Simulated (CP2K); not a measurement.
**C2H6Cd (dimethylcadmium) at GFN1-xTB**

Aim: the energy change on altering one bond length of C2H6Cd (dimethylcadmium) at GFN1-xTB, from 2 runs. 

Program for the calculation: CP2K 2026.2.

1 further run of the same task is left out (it didn't finish).

## (1) Starting point

The species is C2H6Cd (9 atoms), meant as a singlet with charge 0. SMILES: `[CH3][Cd][CH3]`. The coordinates come from a PBE0-D4/def2-TZVP relaxation.

Bond lengths: C1–Cd2 2.113 Å, Cd2–C3 2.113 Å, C1–H4 1.092 Å, C1–H5 1.092 Å, C1–H6 1.092 Å, C3–H7 1.092 Å, C3–H8 1.092 Å, C3–H9 1.092 Å. Some angles: C1–Cd2–C3 180.0°, Cd2–C1–H4 110.6°, Cd2–C1–H5 110.6°, Cd2–C1–H6 110.6°, Cd2–C3–H7 110.6°, Cd2–C3–H8 110.6°, Cd2–C3–H9 110.6°, H4–C1–H5 108.3°, H4–C1–H6 108.3°, H5–C1–H6 108.3°.

## (2) The energy at GFN1-xTB

File mol.inp:

```
&GLOBAL
 PROJECT mol
 RUN_TYPE ENERGY
 PRINT_LEVEL MEDIUM
&END GLOBAL

&FORCE_EVAL
 METHOD QS
 &DFT
  &QS
   METHOD XTB
   EPS_DEFAULT 1.0E-10
   &XTB
    GFN_TYPE 1
    CHECK_ATOMIC_CHARGES F
   &END XTB
  &END QS
  &POISSON
   PERIODIC NONE
   POISSON_SOLVER ANALYTIC
  &END POISSON
  &SCF
   SCF_GUESS ATOMIC
   EPS_SCF 1.0E-07
   MAX_SCF 150
   ADDED_MOS 2
   &DIAGONALIZATION
    ALGORITHM STANDARD
   &END DIAGONALIZATION
   &MIXING
    METHOD DIRECT_P_MIXING
    ALPHA 0.4
   &END MIXING
   &SMEAR ON
    METHOD FERMI_DIRAC
    ELECTRONIC_TEMPERATURE [K] 300
   &END SMEAR
  &END SCF
  &PRINT
   &MOMENTS
    PERIODIC F
    REFERENCE COM
    MAX_MOMENT 1
   &END MOMENTS
   &MO ON
    ENERGIES T
    OCCUPATION_NUMBERS T
    NDIGITS 6
    &EACH
     QS_SCF 0
    &END EACH
    ADD_LAST NUMERIC
   &END MO
   &HIRSHFELD OFF
   &END HIRSHFELD
  &END PRINT
 &END DFT
 &SUBSYS
  &CELL
   ABC 16.1 16.6 16.2
   PERIODIC NONE
  &END CELL
  &COORD
   C     -1.073300     1.398600    -1.165600
   Cd     0.000000     0.000000     0.000000
   C      1.073300    -1.398600     1.165600
   H     -1.960900     0.935500    -1.601600
   H     -0.451400     1.779800    -1.978200
   H     -1.393600     2.244300    -0.553500
   H      0.598900    -2.381200     1.121000
   H      2.098300    -1.496100     0.802100
   H      1.108700    -1.082200     2.210200
  &END COORD
  &TOPOLOGY
   &CENTER_COORDINATES
   &END CENTER_COORDINATES
  &END TOPOLOGY
 &END SUBSYS
&END FORCE_EVAL
```

Run with:

```console
$ OMP_NUM_THREADS=1 cp2k.psmp -i mol.inp > mol.out 2>&1
```

What it wrote:

```text
CP2K| version string:                                       CP2K version 2026.2
[...]
 GLOBAL| Method name                                                        CP2K
[...]
 GLOBAL| Run type                                                         ENERGY
[...]
                             - Atoms:                                          9
[...]
                             - Spherical basis functions:                     24
[...]
 Number of electrons:                                                         16
[...]
     1 P_Mix/Diag. 0.40E+00    0.0     0.44619581        -8.2167675284 -8.22E+00
[...]
    11 DIIS/Diag.  0.64E-09    0.0     0.00000009        -8.2343137363 -5.31E-13
  *** SCF run converged in    11 steps ***
[...]
  Fermi energy:                                                -0.22229537860087
[...]
 TB_DIPOLE| Moment [Debye]          0.00007031      -0.00000544      -0.00004770
 TB_DIPOLE| Derivative [a.u.]       0.00000000       0.00000000       0.00000000
[...]
 ENERGY| Total FORCE_EVAL ( QS ) energy [hartree]             -8.234313736343525
[...]
```

It took 0.26 s on 1 thread of Arm Neoverse V2, shared host.

## (3) The distorted shape at the same level

File molecule.inp:

```
&FORCE_EVAL
   METHOD Quickstep
   &DFT
      CHARGE 0
      MULTIPLICITY 1
      &QS
         METHOD XTB
         EPS_DEFAULT 1.0E-10
         &XTB
            GFN_TYPE 1
            CHECK_ATOMIC_CHARGES F
         &END
      &END
      &POISSON
         PERIODIC NONE
         POISSON_SOLVER ANALYTIC
      &END
      &SCF
         SCF_GUESS ATOMIC
         EPS_SCF 1.0E-07
         MAX_SCF 40
         &OT ON
            MINIMIZER CG
            PRECONDITIONER FULL_SINGLE_INVERSE
         &END
         &OUTER_SCF
            EPS_SCF 1.0E-07
            MAX_SCF 10
         &END
      &END
      &PRINT
         &MOMENTS
            PERIODIC F
            REFERENCE COM
            MAX_MOMENT 1
         &END
         &MO_CUBES
            NLUMO 3
            NHOMO -1
            WRITE_CUBE F
         &END
         &HIRSHFELD OFF
         &END
      &END
   &END
   &SUBSYS
      &CELL
         ABC [angstrom] 16.9 17.7 17.1
         PERIODIC NONE
      &END
      &COORD
         C     -1.931933     2.517471    -2.098073
         Cd    -0.858633     1.118871    -0.932473
         C      1.073300    -1.398600     1.165600
         H     -2.819533     2.054371    -2.534073
         H     -1.310033     2.898671    -2.910673
         H     -2.252233     3.363171    -1.485973
         H      0.598900    -2.381200     1.121000
         H      2.098300    -1.496100     0.802100
         H      1.108700    -1.082200     2.210200
      &END
      &TOPOLOGY
         &CENTER_COORDINATES
         &END
      &END
   &END
&END
&GLOBAL
   PROJECT_NAME molecule
   RUN_TYPE ENERGY
   PRINT_LEVEL MEDIUM
&END
```

Run with:

```console
$ OMP_NUM_THREADS=1 cp2k.psmp -i molecule.inp > molecule.out 2>&1
```

What it wrote:

```text
CP2K| version string:                                       CP2K version 2026.2
[...]
 GLOBAL| Method name                                                        CP2K
[...]
 GLOBAL| Run type                                                         ENERGY
[...]
                             - Atoms:                                          9
[...]
                             - Spherical basis functions:                     24
[...]
 Number of electrons:                                                         16
[...]
     1 OT CG       0.80E-01    0.0     0.07029914        -8.0678515264 -8.07E+00
[...]
    23 OT CG       0.56E-01    0.0     0.00000006        -8.1718872474 -9.41E-14
  *** SCF run converged in    23 steps ***
[...]
 TB_DIPOLE| Moment [Debye]         -2.04390464       2.66349237      -2.21981536
 TB_DIPOLE| Derivative [a.u.]       0.00000000       0.00000000       0.00000000
[...]
 ENERGY| Total FORCE_EVAL ( QS ) energy [hartree]             -8.171887247356985
[...]
```

It took 0.44 s on 1 thread of Arm Neoverse V2, shared host.

## (4) What came out

At GFN1-xTB:

| quantity | value |
| --- | --- |
| first shape: total energy | -8.23431 Eh |
| first shape: dipole moment (from atomic charges alone) | 0.00 D |
| first shape: HOMO energy | -9.67 eV |
| first shape: LUMO energy | -5.15 eV |
| first shape: HOMO–LUMO gap | 4.51 eV |
| first shape: dispersion energy | -5.29 kJ/mol |
| distorted shape: total energy | -8.17189 Eh |
| distorted shape: dipole moment (from atomic charges alone) | 4.02 D |
| distorted shape: HOMO energy | -9.17 eV |
| distorted shape: dispersion energy | -4.78 kJ/mol |
| energy change with the Cd2–C3 bond stretched from 2.113 to 3.804 Å | 1.699 eV |

One bond (distorted shape) is far stretched, which a spin-restricted single reference describes badly. With the Cd2–C3 bond stretched from 2.113 to 3.804 Å the energy rises by 1.70 eV (39 kcal/mol). The first shape isn't relaxed at this level, so the change isn't measured from a minimum. A restricted reference can't describe the breaking bond well at this length. The dipole (distorted shape) comes from point charges on the atoms alone, without atomic dipoles, so it is partial.
